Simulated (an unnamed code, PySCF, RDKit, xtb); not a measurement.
# C2H3GaS2: which of the isomers drawn lies lowest?

A sample of isomers of C2H3GaS2 is drawn. Aim: find which of them has the lowest free energy at 298.15 K, then its properties. The sample is small against all isomers, and the most stable one of this formula need not be in it. One structure proposed beforehand is put among the starts (marked given), to see whether the search confirms or beats it.

Plan: many cheap relaxations first (GFN2-xTB), then density-functional screening, relaxation at B3LYP-D3(BJ)/def2-SVP, vibrations and a final energy. The numbers are computed, not measured.

7 further runs of the same task are left out: 7 set aside as unsound or not needed.

**1. Drawing up candidates**

Isomers were drawn by moving bonds and hydrogen atoms under normal valences; this is a sample, not all of them. O–O, O–halogen and N–halogen bonds and N–N–N chains are not drawn. That gives 1 candidate.

```tsv
label	SMILES	spin
c636	C1=C[S][GaH][S]1	singlet
```

Candidates are built by distance geometry, with a force field where one applies, in up to four conformers (letters a to d). 4 starts with atoms placed at random are added, to find patterns that the rules miss. 12 more come from a given structure, shaken or with two atoms exchanged.

**2. Search with GFN2-xTB**

All 18 starts are relaxed the same way. One of them, c273 (given structure shaken), in full:

File start.xyz:

```xyz
8
c273
C      0.358158     0.885672    -1.138127
C      1.361789    -0.158283    -0.185364
Ga    -0.799425    -0.463372     1.152510
S      1.305899    -0.604377     0.387672
S     -1.133879     0.505479     0.279634
H     -0.106889     1.814497    -1.938003
H      1.682235     0.325665    -1.656639
H     -1.768776    -0.753312     3.063931
```

Command:

```sh
$ xtb start.xyz --gfn 2 --opt
```

Log, shortened:

```text
* xtb version 6.7.1
[...]
          :  # basis functions                  41          :
[...]
          :  # electrons                        26          :
[...]
          :  Hamiltonian                  GFN2-xTB          :
[...]
          :  net charge                          0          :
          :  unpaired electrons                  0          :
[...]
   *** convergence criteria satisfied after 18 iterations ***
[...]
   *** GEOMETRY OPTIMIZATION CONVERGED AFTER 32 ITERATIONS ***
[...]
   *** convergence criteria satisfied after 3 iterations ***
[...]
         ::                     SUMMARY                     ::
         :::::::::::::::::::::::::::::::::::::::::::::::::::::
         :: total energy             -13.517963861017 Eh    ::
         :: gradient norm              0.000778443873 Eh/a0 ::
         :: HOMO-LUMO gap              2.990025915395 eV    ::
         ::.................................................::
         :: SCC energy               -13.635861355089 Eh    ::
         :: -> isotropic ES            0.017277428361 Eh    ::
         :: -> anisotropic ES          0.001278446252 Eh    ::
         :: -> anisotropic XC          0.006140887506 Eh    ::
         :: -> dispersion             -0.007600412128 Eh    ::
         :: repulsion energy           0.117897494072 Eh    ::
         :: add. restraining           0.000000000000 Eh    ::
         :: total charge              -0.000000000000 e     ::
         :::::::::::::::::::::::::::::::::::::::::::::::::::::
[...]
        13        2.0000           -0.3814424             -10.3796 (HOMO)
        14                         -0.2715610              -7.3895 (LUMO)
[...]
     #   Z          covCN         q      C6AA      α(0)
     1   6 C        2.946     0.002    27.991     8.677
     2   6 C        2.946     0.002    27.992     8.678
     3  31 Ga       2.705     0.219   213.172    32.742
     4  16 S        1.863    -0.167   148.103    20.483
     5  16 S        1.863    -0.167   148.122    20.484
     6   1 H        0.926     0.074     2.043     2.235
     7   1 H        0.926     0.074     2.045     2.236
     8   1 H        0.900    -0.036     3.765     3.036
[...]
     #   Z sym  total        # sym  WBO       # sym  WBO       # sym  WBO
 ---------------------------------------------------------------------------
     1   6 C    3.960 --     2 C    1.799     5 S    1.028     6 H    0.951
     2   6 C    3.960 --     1 C    1.799     4 S    1.027     7 H    0.951
     3  31 Ga   2.944 --     4 S    1.024     5 S    1.023     8 H    0.731
     4  16 S    2.469 --     2 C    1.027     3 Ga   1.024     5 S    0.158
                             8 H    0.130
     5  16 S    2.469 --     1 C    1.028     3 Ga   1.023     4 S    0.158
                             8 H    0.130
     6   1 H    0.992 --     1 C    0.951
     7   1 H    0.992 --     2 C    0.951
     8   1 H    0.994 --     3 Ga   0.731     4 S    0.130     5 S    0.130
 ---------------------------------------------------------------------------
[...]
molecular dipole:
                 x           y           z       tot (Debye)
 q only:        0.133       0.105      -0.221
   full:       -0.020      -0.019       0.034       0.112
molecular quadrupole (traceless):
[...]
          | TOTAL ENERGY              -13.517963861017 Eh   |
          | GRADIENT NORM               0.000778443873 Eh/α |
          | HOMO-LUMO GAP               2.990025915395 eV   |
           -------------------------------------------------
[...]
```

**3. The minima found**

17 of the 18 relaxations converged; 8 ended on a minimum already found. 9 distinct structures remain:

```tsv
label	start	SMILES after	spin	energy (kcal/mol)	note
c747	altered	C1=C[S][GaH][S]1	singlet	0.0	
c831	altered	[CH2][C]1[S][GaH][S]1 ‡	singlet	9.5	
c329	altered	[SH][S][CH][CH][Ga] ‡	singlet	35.5	
c269	altered	[CH][C][GaH][S][SH] ‡	singlet	52.2	
c471	random	[S][GaH][C]1[CH2][S]1 ‡	singlet	58.8	
c209	random	[CH]1[C]2[Ga][S]12.[SH2] ‡	singlet	61.2	fell apart
c886	random	[CH]1[S][S][CH2][Ga]1 ‡	singlet	67.0	
c791	random	[H][H].[SH][C]1[C]2[Ga][S]12 ‡	singlet	76.3	fell apart
c551	altered	[C]1[SH][CH][S][GaH]1	triplet	150.1
```

‡ marks the bonded skeleton alone, with all bonds drawn single: no Lewis structure was assigned that passes a check against the bond lengths.

GFN2-xTB has no spin polarisation, so it can't rank spin states and is rough for open shells.

**4. Single points on the low minima**

A choice of the minima (the low ones first, few conformers of a pattern, up to a cap) and the lowest that fell apart get a single point at r2SCAN-D4/def2-SVP on the tight-binding geometry, and one at HF/STO-3G for comparison. The lowest singlets are also tried as triplets at the same geometry (label ending in t). The first, c747:

File input.yaml:

```yaml
crystal:
  periodic: [false, false, false]
  atoms:
    - symbol: C
      position_ang: [-0.278992, 0.565761, -1.176336]
    - symbol: C
      position_ang: [0.903319, 0.056919, -0.834454]
    - symbol: Ga
      position_ang: [-0.779750, -0.591208, 1.423810]
    - symbol: S
      position_ang: [1.313431, -0.804356, 0.655566]
    - symbol: S
      position_ang: [-1.779767, 0.525153, -0.240880]
    - symbol: H
      position_ang: [-0.398755, 1.071284, -2.121215]
    - symbol: H
      position_ang: [1.746242, 0.148569, -1.500304]
    - symbol: H
      position_ang: [-1.390164, -1.098903, 2.779803]
basis:
  gaussian:
    orbitals: def2-SVP
hamiltonian:
  xc: {name: r2SCAN}
  dispersion: d4
scf:
  lower_state_search: off
```

Command:

```sh
$ dft run input.yaml --threads 2 --pin off --max-ram 4350MiB --events-out events.jsonl --progress --plain --runs-dir runs
```

Log, shortened:

```text
Warning: RAYON_NUM_THREADS=2 ignored (pool sized by the plan → 2); use --threads N
Functional definition: r2SCAN
  name "r2SCAN"
[...]
1255 factors; their error is unknown
[...]
mean field -76155.22799841 eV, -2798.6530090739 hartree, gradient 6.5e-6 eV, S^2 0.000000; 0 other end points of the search recorded, 0 dependent functions left out
reference -76155.22800872 eV, -2798.6530094528 hartree; 39, 39 occupied and 72, 72 virtual orbitals, 1255 factors
Total energy: -76155.29367303 eV, -2798.6554225719 hartree
Checks for a lower state left out: stability, starts, cluster_reference, orbital_swaps, neighbouring_geometries, increment
```

Run time: 5.1 s. Hardware: 2 threads of Intel Xeon at 2.50GHz (Skylake/Cascade Lake), shared host.

Relative energies in kcal/mol, each column from its lowest structure that stays in one piece:

```tsv
label	SMILES	spin	GFN2-xTB	HF/STO-3G	r2SCAN-D4/def2-SVP
c747	C1=C[S][GaH][S]1	singlet	0.0	0.0	0.0
c831	[CH2][C]1[S][GaH][S]1 ‡	singlet	9.5	21.5	16.5
c269	[CH][C][GaH][S][SH] ‡	singlet	52.2	76.1	66.3
c329	[SH][S][CH][CH][Ga] ‡	singlet	35.5	110.0	67.1
c747t	C1=C[S][GaH][S]1	triplet	–	–	81.6
c831t	[CH2][C]1[S][GaH][S]1 ‡	triplet	–	–	92.8
c209	[CH]1[C]2[Ga][S]12.[SH2] ‡	singlet	61.2	172.2	101.0
c269t	[CH][C][GaH][S][SH] ‡	triplet	–	–	146.4
```

‡ marks the bonded skeleton alone, with all bonds drawn single: no Lewis structure was assigned that passes a check against the bond lengths.

**5. Relaxing the best candidates**

3 candidates are relaxed at B3LYP-D3(BJ)/def2-SVP (chosen among the lowest in one piece). The first, c747:

input.yaml: that of step 4 with these lines changed.

```diff
@@ -20,8 +20,5 @@
 basis:
-  gaussian:
-    orbitals: def2-SVP
-hamiltonian:
-  xc: {name: r2SCAN}
-  dispersion: d4
-scf:
-  lower_state_search: off
+  gaussian: {orbitals: def2-SVP}
+hamiltonian: {xc: {name: B3LYP}, dispersion: d3bj}
+scf: {lower_state_search: off}
+relax: {f_tol: 0.003}
```

Command:

```sh
$ dft run input.yaml --threads 2 --pin off --max-ram 4350MiB --events-out events.jsonl --progress --plain --runs-dir runs
```

Log, shortened:

```text
Warning: RAYON_NUM_THREADS=2 ignored (pool sized by the plan → 2); use --threads N
[...]
Functional definition: B3LYP
  name "B3LYP"
[...]
1176 factors; integrals over basis functions are off by at most 2.9e-4 eV
[...]
mean field -76160.10285584 eV, -2798.8321567804 hartree, gradient 1.9e-6 eV, S^2 0.000000; 0 other end points of the search recorded, 0 dependent functions left out
[...]
reference -76160.10310074 eV, -2798.8321657803 hartree; 39, 39 occupied and 72, 72 virtual orbitals, 1176 factors
relax step   1: F+E_penalty+E_count = -76160.60719204 eV  Δ(F+E_penalty+E_count) = +0.000e0 eV  max|allowed force component| = 8.813e-1 eV/Å  Δτ_max = 0.0000 Å  (16 SCF iters, accepted)
[...]
relax step   5: F+E_penalty+E_count = -76160.66805603 eV  Δ(F+E_penalty+E_count) = -7.255e-5 eV  max|allowed force component| = 1.076e-2 eV/Å  Δτ_max = 0.0020 Å  (14 SCF iters, accepted)
[...]
Total energy: -76160.66830379 eV, -2798.8529366092 hartree
Atom 0 at    -0.280374     0.574141    -1.193790 Å, force     0.001106    -0.000848     0.001104 eV/Å
Atom 1 at     0.917699     0.059027    -0.846805 Å, force    -0.001689     0.000365     0.000266 eV/Å
Atom 2 at    -0.796132    -0.605939     1.459362 Å, force    -0.000026    -0.000050     0.000034 eV/Å
Atom 3 at     1.265179    -0.792405     0.657308 Å, force     0.000135    -0.000184     0.000307 eV/Å
Atom 4 at    -1.744417     0.501570    -0.214330 Å, force    -0.000380     0.000035     0.000190 eV/Å
Atom 5 at    -0.402807     1.087797    -2.150859 Å, force     0.000138     0.000449    -0.001030 eV/Å
Atom 6 at     1.773346     0.152152    -1.520608 Å, force     0.000700     0.000215    -0.000843 eV/Å
Atom 7 at    -1.396930    -1.103124     2.795712 Å, force     0.000016     0.000019    -0.000028 eV/Å
Dipole moment:    -0.008348    -0.006901     0.018579 e Å
Checks for a lower state left out: stability, starts, cluster_reference, orbital_swaps, neighbouring_geometries, increment
```

It took 42 s on 2 threads of Intel Xeon at 2.50GHz (Skylake/Cascade Lake), shared host.

Energy change by step (eV): 0.0000, -0.0371, -0.0595, -0.0608, -0.0609, -0.0609.

After the run. Bond lengths: C1–C2 1.349 Å, C2–S4 1.763 Å, Ga3–S4 2.220 Å, C1–S5 1.763 Å, Ga3–S5 2.220 Å, C1–H6 1.093 Å, C2–H7 1.093 Å, Ga3–H8 1.547 Å. Some angles: C1–C2–S4 125.4°, C2–C1–S5 125.4°, C2–S4–Ga3 94.9°, S4–Ga3–S5 99.6°, C1–S5–Ga3 94.9°, C1–C2–H7 120.3°, S4–C2–H7 114.4°, C2–C1–H6 120.3°, S5–C1–H6 114.4°, S4–Ga3–H8 130.2°.

**6. The relaxed candidates**

```tsv
label	spin	r2SCAN-D4/def2-SVP (kcal/mol)	B3LYP-D3(BJ)/def2-SVP, relaxed (kcal/mol)	time
c747	singlet	0.0	0.0	42 s
c831	singlet	16.5	16.5	35 s
c269	singlet	66.3	59.7	69 s
```

c747: Bond lengths: C1–C2 1.349 Å, C2–S4 1.763 Å, Ga3–S4 2.220 Å, C1–S5 1.763 Å, Ga3–S5 2.220 Å, C1–H6 1.093 Å, C2–H7 1.093 Å, Ga3–H8 1.547 Å. Some angles: C1–C2–S4 125.4°, C2–C1–S5 125.4°, C2–S4–Ga3 94.9°, S4–Ga3–S5 99.6°, C1–S5–Ga3 94.9°, C1–C2–H7 120.3°, S4–C2–H7 114.4°, C2–C1–H6 120.3°, S5–C1–H6 114.4°, S4–Ga3–H8 130.2°.

c831: Bond lengths: C1–C2 1.337 Å, C1–S4 1.804 Å, Ga3–S4 2.231 Å, C1–S5 1.804 Å, Ga3–S5 2.231 Å, C2–H6 1.092 Å, C2–H7 1.092 Å, Ga3–H8 1.549 Å. Some angles: C2–C1–S4 123.8°, C2–C1–S5 123.8°, S4–C1–S5 112.5°, C1–S4–Ga3 81.5°, S4–Ga3–S5 84.5°, C1–S5–Ga3 81.5°, C1–C2–H6 120.8°, C1–C2–H7 120.8°, S4–Ga3–H8 137.8°, S5–Ga3–H8 137.8°.

c269: Bond lengths: C1–C2 1.220 Å, C1–Ga3 1.909 Å, Ga3–S5 2.227 Å, S4–S5 2.123 Å, S4–H6 1.356 Å, C2–H7 1.075 Å, Ga3–H8 1.559 Å. Angles: C2–C1–Ga3 179.7°, C1–Ga3–S5 118.3°, Ga3–S5–S4 103.2°, C1–C2–H7 179.9°, C1–Ga3–H8 125.2°, S5–Ga3–H8 116.5°, S5–S4–H6 97.0°.

**7. Harmonic analysis of the finalists**

The lowest few in one piece go on as finalists. Harmonic vibrations at B3LYP-D3(BJ)/def2-SVP test each finalist and give the zero-point energy and the thermal terms. The first, c747:

File input.yaml:

```yaml
crystal:
  periodic: [false, false, false]
  atoms:
    - {symbol: C, position_ang: [-0.280374, 0.574141, -1.193790]}
    - {symbol: C, position_ang: [0.917699, 0.059027, -0.846805]}
    - {symbol: Ga, position_ang: [-0.796132, -0.605939, 1.459362]}
    - {symbol: S, position_ang: [1.265179, -0.792405, 0.657308]}
    - {symbol: S, position_ang: [-1.744417, 0.501570, -0.214330]}
    - {symbol: H, position_ang: [-0.402807, 1.087797, -2.150859]}
    - {symbol: H, position_ang: [1.773346, 0.152152, -1.520608]}
    - {symbol: H, position_ang: [-1.396930, -1.103124, 2.795712]}
basis:
  gaussian:
    orbitals: def2-SVP
hamiltonian:
  xc: {name: B3LYP}
  dispersion: d3bj
scf:
  lower_state_search: off
phonons: {}
```

Command:

```sh
$ dft run input.yaml --threads 2 --pin off --max-ram 4350MiB --events-out events.jsonl --progress --plain --runs-dir runs
```

Log, shortened:

```text
Warning: RAYON_NUM_THREADS=2 ignored (pool sized by the plan → 2); use --threads N
[... 2 set-up lines as earlier in the session ...]
[...]
1177 factors; integrals over basis functions are off by at most 3.1e-4 eV
[...]
mean field -76160.16166339 eV, -2798.8343179180 hartree, gradient 3.4e-6 eV, S^2 0.000000; 0 other end points of the search recorded, 0 dependent functions left out
[...]
reference -76160.16190851 eV, -2798.8343269260 hartree; 39, 39 occupied and 72, 72 virtual orbitals, 1177 factors
[...]
1177 factors; integrals over basis functions are off by at most 3.1e-4 eV
mean field -76160.16147663 eV, -2798.8343110547 hartree, gradient 2.8e-6 eV, S^2 0.000000; 0 other end points of the search recorded, 0 dependent functions left out
[...]
reference -76160.16172175 eV, -2798.8343200626 hartree; 39, 39 occupied and 72, 72 virtual orbitals, 1177 factors
[...]
Atom 1 at     0.917699     0.059027    -0.846805 Å, force    -0.001689     0.000378     0.000249 eV/Å
Atom 2 at    -0.796132    -0.605939     1.459362 Å, force    -0.000038    -0.000048     0.000038 eV/Å
Atom 3 at     1.265179    -0.792405     0.657308 Å, force     0.000148    -0.000191     0.000311 eV/Å
Atom 4 at    -1.744417     0.501570    -0.214330 Å, force    -0.000389     0.000036     0.000196 eV/Å
Atom 5 at    -0.402807     1.087797    -2.150859 Å, force     0.000138     0.000449    -0.001031 eV/Å
Atom 6 at     1.773346     0.152152    -1.520608 Å, force     0.000700     0.000212    -0.000837 eV/Å
Atom 7 at    -1.396930    -1.103124     2.795712 Å, force     0.000017     0.000019    -0.000030 eV/Å
Dipole moment:    -0.008348    -0.006901     0.018579 e Å
Vibrations: 159.68 260.18 381.07 411.97 422.87 447.03 512.04 622.52 674.98 695.67 816.08 902.06 1161.87 1290.02 1579.24 2036.24 3184.65 3203.22 cm⁻¹, zero-point energy 1.163058 eV
Checks for a lower state left out: stability, starts, cluster_reference, orbital_swaps, neighbouring_geometries, increment
```

Wall time 4.7 min (2 threads of Intel Xeon at 2.50GHz (Skylake/Cascade Lake), shared host).

**8. Thermal terms of the finalists**

At 298.15 K and 1 atm, ideal gas, rigid rotor and harmonic oscillator:

```tsv
label	SMILES	spin	point group	lowest mode (cm⁻¹)	zero-point (kcal/mol)	G − E (kcal/mol)
c747	C1=C[S][GaH][S]1	singlet	C2v	160	26.8	7.9
c831	[CH2][C]1[S][GaH][S]1 ‡	singlet	C2v	96	26.3	7.1
c269	[CH][C][GaH][S][SH] ‡	singlet	C1	64	22.8	0.9
```

Chiral structures get −RT ln 2 for their mirror image.

‡ marks the bonded skeleton alone, with all bonds drawn single: no Lewis structure was assigned that passes a check against the bond lengths.

**9. The final energy**

Single points at CCSD(T)/def2-SVP + MP2/def2-TZVPP - MP2/def2-SVP on the refined geometries decide the order.

c747, CCSD(T)/def2-SVP:

input.yaml: that of step 7 with these lines changed.

```diff
@@ -1 +1,3 @@
+basis:
+  gaussian: {orbitals: def2-SVP}
 crystal:
@@ -11,10 +13,2 @@
     - {symbol: H, position_ang: [-1.396930, -1.103124, 2.795712]}
-basis:
-  gaussian:
-    orbitals: def2-SVP
-hamiltonian:
-  xc: {name: B3LYP}
-  dispersion: d3bj
-scf:
-  lower_state_search: off
-phonons: {}
+correlation: {method: ccsd_t, frozen_orbitals: {S: 5, C: 1, Ga: 9, H: 0}}
```

Command:

```sh
$ dft run input.yaml --threads 2 --pin off --max-ram 4350MiB --events-out events.jsonl --progress --plain --runs-dir runs
```

Log, shortened:

```text
Warning: RAYON_NUM_THREADS=2 ignored (pool sized by the plan → 2); use --threads N
Functional definition: HF
  name "HF"
[...]
1087 factors; integrals over basis functions are off by at most 1.0e-3 eV
[...]
mean field -76063.54113787 eV, -2795.2835790968 hartree, gradient 5.2e-6 eV, S^2 0.000000; 0 other end points of the search recorded, 0 dependent functions left out
21 core orbitals not correlated: weight in the atoms' cores, before any rotation towards them, 1.000 or more for the frozen orbitals, at most 0.000 for the correlated occupied ones
reference -76063.54113787 eV, -2795.2835790968 hartree; 18, 18 occupied and 72, 72 virtual orbitals, 1087 factors
second order -19.83279383 eV of doubles, -0.00000000 eV of singles
cycle   1  -19.81502019 eV  change    1.8e-2 eV  update   1.3e-1
[...]
cycle   9  -20.61891790 eV  change   -3.8e-6 eV  update   3.7e-5
perturbative correction -0.86893346 eV, -0.0319327158 hartree
Total energy: -76085.02898923 eV, -2796.0732430693 hartree
```

Run time: 19 s. Hardware: 2 threads of Intel Xeon at 2.50GHz (Skylake/Cascade Lake), shared host; peak memory 0.48 GiB.

**10. c747 at MP2/def2-TZVPP**

input.yaml: that of step 9 with these lines changed.

```diff
@@ -1,3 +1 @@
-basis:
-  gaussian: {orbitals: def2-SVP}
 crystal:
@@ -13,2 +11,8 @@
     - {symbol: H, position_ang: [-1.396930, -1.103124, 2.795712]}
-correlation: {method: ccsd_t, frozen_orbitals: {S: 5, C: 1, Ga: 9, H: 0}}
+basis:
+  gaussian:
+    orbitals: def2-TZVPP
+total_charge: 0
+correlation:
+  method: mp2
+  frozen_orbitals: {S: 5, C: 1, Ga: 9, H: 0}
```

Command:

```sh
$ dft run input.yaml --threads 2 --pin off --max-ram 4350MiB --events-out events.jsonl --progress --plain --runs-dir runs
```

Log:

```text
Warning: RAYON_NUM_THREADS=2 ignored (pool sized by the plan → 2); use --threads N
[... 2 set-up lines as earlier in the session ...]
  exchange = exact_x
  correlation = 0
1431 factors; integrals over basis functions are off by at most 7.5e-4 eV
mean field evaluation 1: about -76077.3223 eV, gradient 2.6e1 eV
mean field evaluation 2: about -76077.6233 eV, gradient 2.6e1 eV
mean field evaluation 4: about -76080.1061 eV, gradient 4.8e0 eV
mean field evaluation 8: about -76080.1879 eV, gradient 4.1e-1 eV
mean field evaluation 16: about -76080.1891 eV, gradient 1.4e-6 eV
mean field -76080.18913577 eV, -2795.8953817352 hartree, gradient 1.4e-6 eV, S^2 0.000000; 0 other end points of the search recorded, 0 dependent functions left out; unrestricted orbitals would lower it
21 core orbitals not correlated: weight in the atoms' cores, before any rotation towards them, 1.000 or more for the frozen orbitals, at most 0.000 for the correlated occupied ones
reference -76080.18913577 eV, -2795.8953817352 hartree; 18, 18 occupied and 197, 197 virtual orbitals, 1431 factors
second order -24.09929884 eV of doubles, -0.00000000 eV of singles
Total energy: -76104.28843461 eV, -2796.7810146325 hartree
```

Run time: 19 s. Hardware: 2 threads of Intel Xeon at 2.50GHz (Skylake/Cascade Lake), shared host; peak memory 0.65 GiB.

**11. c831 at CCSD(T)/def2-SVP**

File input.yaml:

```yaml
crystal:
  periodic: [false, false, false]
  atoms:
    - {symbol: C, position_ang: [0.129892, 0.037346, -0.380874]}
    - {symbol: C, position_ang: [0.627322, 0.560316, -1.506865]}
    - {symbol: Ga, position_ang: [-0.857729, -1.001411, 1.853476]}
    - {symbol: S, position_ang: [1.062602, -1.047745, 0.718331]}
    - {symbol: S, position_ang: [-1.548837, 0.338036, 0.208293]}
    - {symbol: H, position_ang: [0.018806, 1.212390, -2.137400]}
    - {symbol: H, position_ang: [1.651992, 0.345725, -1.818422]}
    - {symbol: H, position_ang: [-1.433989, -1.607676, 3.156812]}
basis:
  gaussian: {orbitals: def2-SVP}
correlation: {method: ccsd_t, frozen_orbitals: {S: 5, C: 1, Ga: 9, H: 0}}
```

Command:

```sh
$ dft run input.yaml --threads 2 --pin off --max-ram 4350MiB --events-out events.jsonl --progress --plain --runs-dir runs
```

Log, shortened:

```text
Warning: RAYON_NUM_THREADS=2 ignored (pool sized by the plan → 2); use --threads N
[... 2 set-up lines as earlier in the session ...]
[...]
1085 factors; integrals over basis functions are off by at most 1.1e-3 eV
[...]
mean field -76062.89401609 eV, -2795.2597978098 hartree, gradient 6.2e-6 eV, S^2 0.000000; 0 other end points of the search recorded, 0 dependent functions left out; unrestricted orbitals would lower it
21 core orbitals not correlated: weight in the atoms' cores, before any rotation towards them, 1.000 or more for the frozen orbitals, at most 0.000 for the correlated occupied ones
reference -76062.89401609 eV, -2795.2597978098 hartree; 18, 18 occupied and 72, 72 virtual orbitals, 1085 factors
second order -19.75324970 eV of doubles, -0.00000000 eV of singles
cycle   1  -19.77161378 eV  change   -1.8e-2 eV  update   1.3e-1
[...]
cycle  10  -20.58617311 eV  change    2.8e-5 eV  update   1.3e-5
perturbative correction -0.85864284 eV, -0.0315545424 hartree
Total energy: -76084.33883204 eV, -2796.0478802603 hartree
```

It took 19 s on 2 threads of Intel Xeon at 2.50GHz (Skylake/Cascade Lake), shared host; peak memory 0.49 GiB.

For c747, c831 the log finds that unrestricted Hartree-Fock orbitals lie lower, a sign to watch the closed-shell reference there.

(Continued in part 2 of 2.)
